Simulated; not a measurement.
# GaAsN: the cost of one run

Computed with an electronic-structure code (DFT PBE+D3(BJ), scalar-relativistic, plane waves, PAW, unless a step's input says otherwise).

3 further runs of the same task are left out: 1 that didn't finish, 2 set aside as unsound or not needed.

### 1 The starting structure

The structure is trigonal, space group P3m1 (No. 156). The conventional cell has a = 4.090 Å, b = 4.090 Å, c = 28.000 Å, α = 90.00°, β = 90.00°, γ = 120.00°. Ga (site symmetry 3m) has 3 As at 2.41 Å as nearest neighbours. Around As (site symmetry 3m) lie 3 Ga at 2.41 Å.

As a file:

```cif
data_structure
_symmetry_space_group_name_H-M 'P 1'
_symmetry_Int_Tables_number 1
_cell_length_a 4.0899
_cell_length_b 4.0899
_cell_length_c 28.0000
_cell_angle_alpha 90.000
_cell_angle_beta 90.000
_cell_angle_gamma 120.000
_cell_volume 405.62
loop_
_atom_site_label
_atom_site_type_symbol
_atom_site_fract_x
_atom_site_fract_y
_atom_site_fract_z
_atom_site_occupancy
Ga1 Ga 0.33333 0.66667 0.50861 1
As1 As 0.66667 0.33333 0.49139 1
```

### 6 Plan of the scan

Atoms count from 1 in the order of the input.

N is moved over the surface cell; relaxed at each place: the height of the adsorbate's atoms; substrate rigid; the origin of the map has the adsorbate above Ga1.

- position of N3 along the first surface vector, from above Ga1: 9 values from 0.000 to 0.889, periodic
- position of N3 along the second surface vector, from above Ga1: 9 values from 0.000 to 0.889, periodic

Relaxed at each point: the height of the adsorbate's atoms; substrate rigid. Points are written as (first, second).

The two vectors of the plane (Å): (4.024, 0.000, 0.000); (-2.012, 3.485, 0.000).

(The set-up runs are not shown.)

### 7 Point (0/9, 0/9) of the map's two axes

File input.yaml:

```yaml
crystal:
  lattice:
    - [4.0241507487, 0.0, 0.0]
    - [-2.0120753743, 3.485016777, 0.0]
    - [0.0, 0.0, 16.0876032423]
  atoms:
    - { symbol: Ga, position: [0.3333333333, 0.6666666667, 0.2851638727] }
    - { symbol: As, position: [0.6666666667, 0.3333333333, 0.248638653] }
    - { symbol: "N", position: [0.3333333333, 0.6666666667, 0.4057536194], spin: 3.0 }
basis:
  ecutwfc: 420
kpoints:
  mp_grid: { grid: [9, 9, 1] }
hamiltonian:
  xc: pbe
  pseudopotentials: { kind: paw, paw: { folder: soft_1 } }
  dispersion: d3bj
scf:
  occupations: { method: gaussian, width: 0.05 }
output:
  forces: true
  eigenvalues: true
  populations: true
magnetization:
  spin_polarized: true
relax:
  adjacent_minimum: "off"
  f_tol: 0.025
  max_steps: 16
  constraints: [{ sites: [0, 1] }, { sites: [2], fix: xy }]
efield:
  axis: 3
  dipole_correction: true
  ramp_width: 0.04
```

Run with:

```sh
$ dft run input.yaml --threads 1 --pin off --max-ram 3072MiB --backend cpu --events-out ev --progress --plain --runs-dir out
```

What time and memory should one allow on 1 thread of Arm Neoverse V2, shared host?

About 42 s, with a peak of 0.46 GiB.
